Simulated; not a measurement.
# ZrCoCl3: a trial structure relaxed, part 2 of 3

Aim: relax ZrCoCl3 from this start, tetragonal perovskite type (P4mm, No. 99), and see where it ends.

DFT PBE, scalar-relativistic, plane waves, PAW.

## Step 3: Rough relaxation on the coarse mesh

input.yaml reads:

```yaml
crystal:
  lattice:
    - [4.4522745539, 0.0, 0.0]
    - [0.0, 4.4522745539, 0.0]
    - [0.0, 0.0, 4.5080674681]
  atoms:
    - { symbol: Zr, position: [0.0, 0.0, 0.0], spin: -1.56 }
    - { symbol: Co, position: [0.5, 0.5, 0.515], spin: 0.9 }
    - { symbol: Cl, position: [0.5, 0.5, 0.975] }
    - { symbol: Cl, position: [0.0, 0.5, 0.485] }
    - { symbol: Cl, position: [0.5, 0.0, 0.485] }
basis:
  ecutwfc: 420
kpoints:
  mp_grid: { grid: [4, 4, 4] }
hamiltonian:
  xc: pbe
scf:
  occupations: { method: gaussian, width: 0.1 }
  lower_state_search: "off"
output:
  forces: true
  stress: true
  eigenvalues: true
  populations: true
magnetization:
  spin_polarized: true
relax:
  adjacent_minimum: "off"
  f_tol: 0.04
  max_steps: 70
  cell: { stress_tol: 0.4 }
```

Run with:

```sh
$ dft run input.yaml --threads 1 --pin off --max-ram 2560MiB --backend cpu --events-out ev --progress --plain --runs-dir out
```

The program printed:

```text
Warning: RAYON_NUM_THREADS=1 ignored (pool sized by the plan → 1); use --threads N
Engine: dft, aarch64-unknown-linux-gnu
Pseudopotentials: kind: paw
Pseudopotential: Zr, paw, valence charge 12, recommended cutoff 420 eV (normal), Zr.paw
Pseudopotential: Co, paw, valence charge 17, recommended cutoff 420 eV (normal), Co.paw
Pseudopotential: Cl, paw, valence charge 7, recommended cutoff 420 eV (normal), Cl.paw
Functional definition: PBE
  parameter kappa = 0.804
  parameter beta = 0.06672455060314922
  exchange = pbe_x(kappa = kappa, mu = beta*pi^2/3)
  correlation = pbe_c(beta = beta)
Crystal: 5 atoms, lattice volume = 89.362 Å³
Basis set: ecut = 420 eV, 1759 PW (Γ), exchange–correlation on 60×60×64 points (8 copies of the dense FFT grid, shifted against one another)
Bands: 32, of which v1, the nominal top of the filled ones, is band 25 counted from 1 (24 counted from 0)
Symmetry: 8 space group operations
Space group: P4mm (ITA 99), of the structure as read, at distance tolerance 4.5e-5 Å
Magnetic group: BNS 99.163 (UNI 823), of the structure as read, at distance tolerance 4.5e-5 Å
k-points: 18 of 64 (time reversal used)
Non-local potential: Zr, projectors of the file, l = 0: 3, l = 1: 2, l = 2: 2, l = 3: 2
Non-local potential: Co, projectors of the file, l = 0: 3, l = 1: 2, l = 2: 3, l = 3: 1
Non-local potential: Cl, projectors of the file, l = 0: 2, l = 1: 2, l = 2: 2
PAW form: soft (Blöchl's): semilocal exchange-correlation on the pseudo side does not see the compensation charge
PAW one-centre angular grid: Zr, 590 points (default); XC on 64 Gauss nodes
PAW one-centre angular grid: Co, 590 points (default); XC on 64 Gauss nodes
PAW one-centre angular grid: Cl, 110 points (default); XC on 64 Gauss nodes
Initial density: superposition of atomic densities (chi_scale 0.1, normalization cell, long waves kept (reshape's long-wave potential 0.00 eV rms))
Starting moments: Σ|m| = 2.46 μB on 2 of 5 sites
Initial wavefunctions: pseudopotential atomic-orbital guess
Functional: x = pbe(κ = 0.804, μ = 0.2195149727645171), c = pbe(β = 0.06672455060314922)
SCF iter   1: F=—  HF=-12560.273514 eV  |F-HF|=—  |Δ(HF+E_count)|=         —  Δρ=2.05e-1 (↑1.29e-1 ↓2.05e-1)  dr2=8.74e1  dr2_m=1.75e0  M=-0.344 μB ∫|m|=0.829 μB  β_m=0.30  ethr=3.10e-3  ⟨swp⟩=5.9  Hψ=4407  notcnv=0
preconditioner: auto → Kerker (q_TF=auto, 2.477 Å⁻¹)  [metal: Δε(μ)=0.065 eV  Ē_g=8.097 eV  σ=0.100 eV  W_gap=0.35  n_scr=26 (ndim 8)  ℏωp=22.9 eV  f_vac=0.000  D(μ)=2.32/eV (n_scr^D=18)]
spin=Collinear: Kerker preconditioning applied to the charge; magnetization (m = ρ↑ − ρ↓) channel mixes plain (no charge-response kernel on spin).
SCF iter   2: F=—  HF=-12556.738765 eV  |F-HF|=—  |Δ(HF+E_count)|=    3.53e0  Δρ=3.05e-1 (↑2.58e-1 ↓3.05e-1)  dr2=3.32e2  dr2_m=6.09e-1  M=-0.387 μB ∫|m|=2.845 μB  β_m=1.00  ethr=3.10e-3  ⟨swp⟩=4.0  Hψ=3026  notcnv=0  defer=49
SCF iter   3: F=—  HF=-12551.582039 eV  |F-HF|=—  |Δ(HF+E_count)|=    5.16e0  Δρ=1.41e-1 (↑5.66e-2 ↓1.41e-1)  dr2=3.98e1  dr2_m=1.57e0  M=-0.282 μB ∫|m|=0.979 μB  β_m=0.30  ethr=3.10e-3  ⟨swp⟩=3.1  Hψ=2938  notcnv=0  defer=28
SCF iter   4: F=—  HF=-12548.579436 eV  |F-HF|=—  |Δ(HF+E_count)|=    3.00e0  Δρ=2.50e-2 (↑2.18e-2 ↓2.50e-2)  dr2=8.77e-1  dr2_m=2.15e-1  M=-0.777 μB ∫|m|=1.965 μB  β_m=0.30  ethr=3.10e-3  ⟨swp⟩=2.9  Hψ=2579  notcnv=0  defer=40
SCF iter   5: F=—  HF=-12548.503588 eV  |F-HF|=—  |Δ(HF+E_count)|=   7.58e-2  Δρ=2.59e-2 (↑1.32e-2 ↓2.59e-2)  dr2=1.25e0  dr2_m=9.46e-2  M=-0.785 μB ∫|m|=1.994 μB  β_m=0.30  ethr=1.75e-3  ⟨swp⟩=2.5  Hψ=2592  notcnv=0  defer=22
SCF iter   6: F=—  HF=-12548.474757 eV  |F-HF|=—  |Δ(HF+E_count)|=   2.88e-2  Δρ=1.23e-2 (↑1.23e-2 ↓1.01e-2)  dr2=2.24e-1  dr2_m=3.93e-2  M=-0.923 μB ∫|m|=2.264 μB  β_m=0.30  ethr=1.75e-3  ⟨swp⟩=2.1  Hψ=1514  notcnv=0  defer=22
SCF iter   7: F=—  HF=-12548.508239 eV  |F-HF|=—  |Δ(HF+E_count)|=   3.35e-2  Δρ=7.83e-3 (↑5.10e-3 ↓7.83e-3)  dr2=6.85e-2  dr2_m=2.86e-2  M=-0.980 μB ∫|m|=2.394 μB  β_m=0.30  ethr=4.48e-4  ⟨swp⟩=2.0  Hψ=1629  notcnv=0  defer=21
SCF iter   8: F=—  HF=-12548.543103 eV  |F-HF|=—  |Δ(HF+E_count)|=   3.49e-2  Δρ=1.65e-2 (↑1.07e-2 ↓1.65e-2)  dr2=7.26e-1  dr2_m=3.02e-2  M=-1.081 μB ∫|m|=2.594 μB  β_m=1.00  ethr=1.37e-4  ⟨swp⟩=2.1  Hψ=1682  notcnv=0  defer=21
SCF iter   9: F=—  HF=-12548.559905 eV  |F-HF|=—  |Δ(HF+E_count)|=   1.68e-2  Δρ=4.68e-3 (↑4.68e-3 ↓2.82e-3)  dr2=3.01e-2  dr2_m=3.24e-3  M=-1.093 μB ∫|m|=2.701 μB  β_m=1.00  ethr=1.37e-4  ⟨swp⟩=2.0  Hψ=1817  notcnv=0  defer=21
SCF iter  10: F=—  HF=-12548.570391 eV  |F-HF|=—  |Δ(HF+E_count)|=   1.05e-2  Δρ=3.75e-3 (↑3.75e-3 ↓1.05e-3)  dr2=6.76e-3  dr2_m=3.70e-3  M=-1.097 μB ∫|m|=2.798 μB  β_m=0.30  ethr=6.03e-5  ⟨swp⟩=1.6  Hψ=1220  notcnv=0  defer=21
Mixer restart at iter 10: flushing history
spin-set hold released at iteration 10 (site moments contracting): the magnetisation degrees of freedom join the quasi-Newton model from the next iteration; the mixer history was flushed
SCF iter  11: F=—  HF=-12548.575501 eV  |F-HF|=—  |Δ(HF+E_count)|=   5.11e-3  Δρ=3.07e-3 (↑2.63e-3 ↓3.07e-3)  dr2=2.57e-3  dr2_m=6.47e-3  M=-1.096 μB ∫|m|=2.850 μB  β_m=0.65  ethr=1.35e-5  ⟨swp⟩=1.4  Hψ=1193  notcnv=0  defer=21
SCF iter  12: F=—  HF=-12548.583890 eV  |F-HF|=—  |Δ(HF+E_count)|=   8.39e-3  Δρ=6.18e-3 (↑6.18e-3 ↓2.61e-3)  dr2=5.73e-2  dr2_m=3.54e-3  M=-1.041 μB ∫|m|=2.835 μB  β_m=0.31  ethr=5.13e-6  ⟨swp⟩=2.0  Hψ=2060  notcnv=0  defer=21  recentre
SCF iter  13: F=—  HF=-12548.584355 eV  |F-HF|=—  |Δ(HF+E_count)|=   4.65e-4  Δρ=5.96e-3 (↑4.30e-4 ↓5.96e-3)  dr2=3.72e-2  dr2_m=7.00e-3  M=-1.077 μB ∫|m|=2.962 μB  β_m=0.31  ethr=5.13e-6  ⟨swp⟩=2.0  Hψ=2149  notcnv=0  defer=21
SCF iter  14: F=—  HF=-12548.584944 eV  |F-HF|=—  |Δ(HF+E_count)|=   5.88e-4  Δρ=1.60e-3 (↑1.60e-3 ↓8.80e-4)  dr2=3.74e-4  dr2_m=1.19e-3  M=-1.031 μB ∫|m|=2.957 μB  β_m=0.66  ethr=5.13e-6  ⟨swp⟩=2.0  Hψ=1943  notcnv=0  defer=23
SCF iter  15: F=—  HF=-12548.587116 eV  |F-HF|=—  |Δ(HF+E_count)|=   2.17e-3  Δρ=9.04e-4 (↑5.35e-4 ↓9.04e-4)  dr2=1.87e-4  dr2_m=3.90e-4  M=-0.992 μB ∫|m|=3.042 μB  β_m=0.83  ethr=7.48e-7  ⟨swp⟩=2.1  Hψ=2127  notcnv=0  defer=23
SCF iter  16: F=—  HF=-12548.587258 eV  |F-HF|=—  |Δ(HF+E_count)|=   1.41e-4  Δρ=3.55e-4 (↑5.56e-5 ↓3.55e-4)  dr2=1.24e-4  dr2_m=2.19e-5  M=-0.999 μB ∫|m|=3.025 μB  β_m=0.92  ethr=3.73e-7  ⟨swp⟩=2.3  Hψ=1796  notcnv=0  defer=23
SCF iter  17: F=—  HF=-12548.587264 eV  |F-HF|=—  |Δ(HF+E_count)|=   6.72e-6  Δρ=1.44e-4 (↑8.71e-5 ↓1.44e-4)  dr2=4.09e-5  dr2_m=1.39e-6  M=-1.001 μB ∫|m|=3.022 μB  β_m=0.96  ethr=2.48e-7  ⟨swp⟩=1.3  Hψ=1136  notcnv=0  defer=23
SCF iter  18: F=—  HF=-12548.587336 eV  |F-HF|=—  |Δ(HF+E_count)|=   7.18e-5  Δρ=1.18e-4 (↑2.28e-5 ↓1.18e-4)  dr2=1.09e-5  dr2_m=3.15e-6  M=-1.003 μB ∫|m|=3.023 μB  β_m=0.98  ethr=8.18e-8  ⟨swp⟩=2.0  Hψ=1269  notcnv=0  defer=23
SCF iter  19: F=—  HF=-12548.587337 eV  |F-HF|=—  |Δ(HF+E_count)|=   9.03e-7  Δρ=6.20e-5 (↑9.19e-6 ↓6.20e-5)  dr2=3.89e-6  dr2_m=6.53e-7  M=-1.002 μB ∫|m|=3.024 μB  β_m=0.87  ethr=2.18e-8  ⟨swp⟩=1.0  Hψ=1123  notcnv=0  defer=23
iter 20 did not close the SCF: its close was put off until two iterations running show no level that it waits for move by more than its bar (scf_convergence_deferred on its scf_iter line)
SCF iter  20: F=-12548.587337 eV  HF=-12548.587337 eV  |F-HF|=1.97e-9  |Δ(HF+E_count)|=   3.47e-8  Δρ=3.01e-6 (↑1.64e-6 ↓3.01e-6)  dr2=7.61e-9  dr2_m=2.23e-9  M=-1.002 μB ∫|m|=3.023 μB  β_m=0.94  ethr=2.00e-10  ⟨swp⟩=6.4  Hψ=4724  notcnv=0
iter 21 did not close the SCF: its close was put off until two iterations running show no level that it waits for move by more than its bar (scf_convergence_deferred on its scf_iter line)
SCF iter  21: F=-12548.587337 eV  HF=-12548.587337 eV  |F-HF|=2.75e-8  |Δ(HF+E_count)|=   7.33e-9  Δρ=4.11e-6 (↑2.14e-6 ↓4.11e-6)  dr2=3.10e-8  dr2_m=9.98e-10  M=-1.002 μB ∫|m|=3.024 μB  β_m=0.94  ethr=1.52e-11  ⟨swp⟩=1.8  Hψ=3326  notcnv=0
SCF iter  22: F=-12548.587337 eV  HF=-12548.587337 eV  |F-HF|=2.49e-10  |Δ(HF+E_count)|=  6.24e-10  Δρ=6.07e-7 (↑1.69e-7 ↓6.07e-7)  dr2=5.03e-10  dr2_m=8.50e-11  M=-1.002 μB ∫|m|=3.024 μB  ethr=1.52e-11  ⟨swp⟩=2.0  Hψ=3051  notcnv=0
SCF 1 converged in 22 iterations: F = -12548.587337 eV  dr2 = 5.03e-10
relax step   1: F+E_penalty+E_count = -12548.58733720 eV  Δ(F+E_penalty+E_count) = +0.000e0 eV  max|allowed force component| = 2.101e0 eV/Å  Δτ_max = 0.0000 Å  P = +6.539 GPa  Ω = 89.362 Å³  (22 SCF iters, dr2 threshold 1.00e-7 eV, accepted)
[... from here on, the SCF cycles and remarks between the steps are left out ...]
relax step   2: F+E_penalty+E_count = -12548.85526845 eV  Δ(F+E_penalty+E_count) = -2.679e-1 eV  max|allowed force component| = 8.538e-1 eV/Å  Δτ_max = 0.0547 Å  P = +5.145 GPa  Ω = 93.650 Å³  energy of the carried Pulay correction = -7.492e-4 eV  (69 SCF iters, dr2 threshold 5.00e-7 eV, accepted)
relax step   3: F+E_penalty+E_count = -12549.07554291 eV  Δ(F+E_penalty+E_count) = -2.203e-1 eV  max|allowed force component| = 7.290e-1 eV/Å  Δτ_max = 0.1121 Å  P = -1.391 GPa  Ω = 106.714 Å³  energy of the carried Pulay correction = -2.831e-3 eV  (13 SCF iters, dr2 threshold 5.00e-7 eV, accepted)
relax step   4: F+E_penalty+E_count = -12549.38428110 eV  Δ(F+E_penalty+E_count) = -3.087e-1 eV  max|allowed force component| = 1.557e0 eV/Å  Δτ_max = 0.1932 Å  P = -1.211 GPa  Ω = 107.461 Å³  energy of the carried Pulay correction = -2.942e-3 eV  (14 SCF iters, dr2 threshold 5.00e-7 eV, accepted)
relax step   5: F+E_penalty+E_count = -12549.82393057 eV  Δ(F+E_penalty+E_count) = -4.396e-1 eV  max|allowed force component| = 1.497e0 eV/Å  Δτ_max = 0.1945 Å  P = -0.976 GPa  Ω = 108.420 Å³  energy of the carried Pulay correction = -3.083e-3 eV  (11 SCF iters, dr2 threshold 5.00e-7 eV, accepted)
relax step   6: F+E_penalty+E_count = -12550.12953383 eV  Δ(F+E_penalty+E_count) = -3.056e-1 eV  max|allowed force component| = 6.211e-1 eV/Å  Δτ_max = 0.1954 Å  P = +0.947 GPa  Ω = 108.228 Å³  energy of the carried Pulay correction = -3.055e-3 eV  (13 SCF iters, dr2 threshold 5.00e-7 eV, accepted)
relax step   7: F+E_penalty+E_count = -12550.25556571 eV  Δ(F+E_penalty+E_count) = -1.260e-1 eV  max|allowed force component| = 3.131e-1 eV/Å  Δτ_max = 0.1191 Å  P = +0.069 GPa  Ω = 113.119 Å³  energy of the carried Pulay correction = -3.755e-3 eV  (12 SCF iters, dr2 threshold 5.00e-7 eV, accepted)
relax step   8: F+E_penalty+E_count = -12550.29166840 eV  Δ(F+E_penalty+E_count) = -3.610e-2 eV  max|allowed force component| = 1.633e-1 eV/Å  Δτ_max = 0.0942 Å  P = -0.616 GPa  Ω = 114.568 Å³  energy of the carried Pulay correction = -3.956e-3 eV  (11 SCF iters, dr2 threshold 5.00e-7 eV, accepted)
relax step   9: F+E_penalty+E_count = -12550.27903939 eV  Δ(F+E_penalty+E_count) = +1.263e-2 eV  max|allowed force component| = 6.319e-1 eV/Å  Δτ_max = 0.0777 Å  P = +1.068 GPa  Ω = 111.269 Å³  energy of the carried Pulay correction = -3.494e-3 eV  (12 SCF iters, dr2 threshold 5.00e-7 eV, rejected (line search))
relax step  10: F+E_penalty+E_count = -12550.30409772 eV  Δ(F+E_penalty+E_count) = -1.243e-2 eV  max|allowed force component| = 5.307e-2 eV/Å  Δτ_max = 0.0293 Å  P = -0.229 GPa  Ω = 113.298 Å³  energy of the carried Pulay correction = -3.780e-3 eV  (11 SCF iters, accepted)
relax step  11: F+E_penalty+E_count = -12550.30622273 eV  Δ(F+E_penalty+E_count) = -2.125e-3 eV  max|allowed force component| = 6.095e-3 eV/Å  Δτ_max = 0.0091 Å  P = -0.084 GPa  Ω = 112.840 Å³  energy of the carried Pulay correction = -3.716e-3 eV  (8 SCF iters, dr2 threshold 4.75e-7 eV, accepted)
relax step  12: F+E_penalty+E_count = -12550.37556612 eV  Δ(F+E_penalty+E_count) = -6.934e-2 eV  max|allowed force component| = 1.878e-2 eV/Å  Δτ_max = 0.0000 Å  P = +0.950 GPa  Ω = 112.840 Å³  stress off target by 2.18e0 GPa  SCF on the basis re-selected at this cell (its energy is not comparable with the rows above)  (9 SCF iters)
relax step  13: F+E_penalty+E_count = -12550.41178731 eV  Δ(F+E_penalty+E_count) = -3.622e-2 eV  max|allowed force component| = 3.873e-2 eV/Å  Δτ_max = 0.0254 Å  P = +0.329 GPa  Ω = 115.485 Å³  energy of the carried Pulay correction = -5.049e-4 eV  (8 SCF iters, dr2 threshold 5.00e-7 eV, accepted)
relax step  14: F+E_penalty+E_count = -12550.42661192 eV  Δ(F+E_penalty+E_count) = -1.482e-2 eV  max|allowed force component| = 1.798e-2 eV/Å  Δτ_max = 0.0403 Å  P = -0.007 GPa  Ω = 117.923 Å³  energy of the carried Pulay correction = -1.097e-3 eV  (11 SCF iters, dr2 threshold 5.00e-7 eV, accepted)
relax step  15: F+E_penalty+E_count = -12550.42840156 eV  Δ(F+E_penalty+E_count) = -1.790e-3 eV  max|allowed force component| = 1.788e-2 eV/Å  Δτ_max = 0.0000 Å  P = +0.002 GPa  Ω = 117.923 Å³  stress off target by 1.48e-2 GPa  SCF on the basis re-selected at this cell (its energy is not comparable with the rows above)  (9 SCF iters)
basis re-selected at this cell: Δ(F+E_penalty+E_count) = -1.790e-3 eV, ΔP = +0.009 GPa vs the last step (what re-selecting the basis moved, of the pressure what is left beyond the Pulay correction that the steps carried, after the strain that the cell walked since its last selection, with what the two solves' SCF thresholds leave and, on support functions, any second-order correction that the steps lacked; it is no measure of the basis error at this ecutwfc). The dense FFT grid was sized anew with the basis: this SCF ran on 32×32×40 points, the steps before it on 32×32×36, so part of this shift can come from that change (see relax.cell in the input reference). This SCF's stress stands 1.48e-2 GPa from its target on what of the cell is left free (relax.cell.stress_tol is 4.00e-1 GPa) and its largest allowed force component is 1.79e-2 eV/Å (relax.f_tol is 4.00e-2 eV/Å): within both
SCF converged after 9 iterations
Magnetization: 0.0000 μB (25.0000 up, 25.0000 down)
Absolute magnetization: 3.9895 μB (∫|ρ↑−ρ↓|, with the PAW one-centre terms)
Spin contamination: 1.8936 ħ² per cell (⟨S²⟩ above its minimum at these occupations)
Per-site moments (μB) at R_I (Å): [(-1.090646540267052, 1.0834848046656675), (1.743033978078369, 0.9465143665879671), (0.029200110235404336, 0.9465143665879671), (0.042650720782464034, 0.9783799381752717), (0.04265072078246392, 0.9783799381752717)]
Free energy (F): -12550.428402 eV
Harris-Foulkes:  -12550.428402 eV  (|F-HF|=1.51e-9)
Internal energy: -12550.419402 eV  (E = F + TS)
E sigma→0 (E₀):  -12550.423902 eV
Entropy (-TS):   -0.009000 eV (-1.800 meV/atom)
Fermi energy:    8.201667 eV
--- Per-component energies (eV) ---
  E_band       = -622.850256
  E_kinetic    = 1267.003618
  E_local      = -6610.872260  (includes V_loc(G=0)·N_el)
  E_nonlocal   = 640.776937
  E_hartree    = 2707.316008
  E_xc         = -637.404633
  E_vxc        = -756.148293  (∫ρ·V_xc dr)
  E_paw        = -6458.662827  (= ΣΔE_a)
  E_vpaw       = -578.243548  (= ΣTr[D̂ρ^β])
  E_aug_tail   = 0.000378  (compensation charges beyond the density's cutoff)
  E_ewald      = -3458.576623
  E_smearing   = -0.009000  (= −TS)
  E_closure    = 0.000000  (closes the sum)
  Σ components = -12550.428402   (vs F -12550.428402, Δ=0.00e0)
--- Forces (eV/Å), atoms counted from 1 ---
  atom   1  Zr    -0.00000000     0.00000000    -0.01787720
  atom   2  Co    -0.00000000     0.00000000    -0.01345351
  atom   3  Cl     0.00000000     0.00000000     0.01159929
  atom   4  Cl    -0.00000000     0.00000000     0.00987727
  atom   5  Cl     0.00000000     0.00000000     0.00987727
  max |Σ_I F_I| component: 2.31e-5 eV/Å
--- Stress (GPa, compression-positive) ---
        0.010186       0.000000       0.000000
        0.000000       0.010186       0.000000
        0.000000       0.000000      -0.014846
  P = ⅓ Tr σ = 0.0018 GPa (0.018 kbar)
--- Band table (eV; the first three rows and the last of 36) ---
  k-point 0 ↑: bands = ["-87.3250", "-50.6817", "-50.6817", "-50.6817", "-41.6642", "-19.6803", "-19.6803", "-19.5941", "-10.3556", "-9.3719", "-8.2947", "0.4659", "0.4659", "0.7864", "2.0118", "2.8668", "2.8668", "3.1879", "3.6138", "3.6138", "6.1394", "6.2086", "6.4598", "6.9284", "6.9284", "8.4954", "8.9315", "9.0731", "9.8461", "10.2149", "10.4171", "10.4171"]
[... 3 lines left out ...]
--- Relaxed structure (13 steps of the walk, 12 accepted, 2 SCFs on fresh bases) ---
  F+E_penalty+E_count = -12550.42840156 eV   max|allowed force component| = 1.788e-2 eV/Å   (the final SCF, on the basis selected at the relaxed cell)
  cell:  # Å, volume = 117.9229 Å³
    - [4.532253533770559, -4.5551352498359765e-34, 2.4319482743707176e-16]
    - [-8.391038618118904e-34, 4.532253533770559, 5.082571962974879e-33]
    - [2.462423816651e-16, 5.146263340946435e-33, 5.740763627857201]
  atoms:
    - { symbol: Zr, position: [3.5055604769200117e-17, -5.212494321478326e-34, 0.1781971344324769] }
    - { symbol: Co, position: [0.4999999999999999, 0.49999999999999994, 0.5315087543909089] }
    - { symbol: Cl, position: [0.5000000000000001, 0.49999999999999994, 0.9312082423654682] }
    - { symbol: Cl, position: [-1.4844195317429026e-17, 0.49999999999999994, 0.40954293440557293] }
    - { symbol: Cl, position: [0.49999999999999994, 2.573804250024567e-34, 0.40954293440557293] }
--- Löwdin populations: 5 sites ---
  site symbol       q [e]    m [muB]
     0     Zr     11.2992    -1.9639
     1     Co     16.4165     1.7949
     2     Cl      7.4929     0.0598
     3     Cl      7.2139     0.0812
     4     Cl      7.2139     0.0812
  spilling = 0.007275 (of n_electrons = 50.000000)
```

It took 3.9 min on 1 thread of Arm Neoverse V2, shared host; peak memory 0.43 GiB.

Step by step:

```csv
step,energy from step 1 (eV/cell),largest force component (eV/Å),pressure (GPa),volume (Å³)
1,0.0000,2.1011,6.54,89.36
2,-0.2679,0.8538,5.15,93.65
3,-0.4882,0.7290,-1.39,106.71
4,-0.7969,1.5569,-1.21,107.46
5,-1.2366,1.4968,-0.98,108.42
6,-1.5422,0.6211,0.95,108.23
7,-1.6682,0.3131,0.07,113.12
8,-1.7043,0.1633,-0.62,114.57
9,-1.6917,0.6319,1.07,111.27
10,-1.7168,0.0531,-0.23,113.30
11,-1.7189,0.0061,-0.08,112.84
12,-1.7882,0.0188,0.95,112.84
13,-1.8244,0.0387,0.33,115.49
14,-1.8393,0.0180,-0.01,117.92
15,-1.8411,0.0179,0.00,117.92
```

Step 1 is the start. Steps 12, 15 each repeat the geometry before them on a plane-wave basis chosen anew, so the energy can jump there without any move. Step 9 was tried and not accepted.

|  | before | after | change |
| --- | --- | --- | --- |
| a (Å) | 4.452 | 4.532 | +1.8 % |
| b (Å) | 4.452 | 4.532 | +1.8 % |
| c (Å) | 4.508 | 5.741 | +27.3 % |
| volume (Å³/atom) | 17.87 | 23.58 | +32.0 % |
| shortest distance (Å) | 2.074 | 2.295 | +10.7 % |
| space group (0.01 Å) | P4mm | P4mm | same |

The end holds layers, chains or molecules that no bond joins, and this functional has no dispersion term, so the space between them comes out too large.

Forces and stress were held to the start's 8 operations: a distortion of lower symmetry was not tested.

Site by site:

```
atom  moment in the atom's sphere (μB)  Löwdin electrons
 Zr1                             -1.09             11.30
 Co2                              1.74             16.42
 Cl3                              0.03              7.49
 Cl4                              0.04              7.21
 Cl5                              0.04              7.21
```

The Löwdin counts miss 0.36 of the 50 electrons, which the atomic orbitals do not span, so they are no charges.

[end of part 2 of 3]
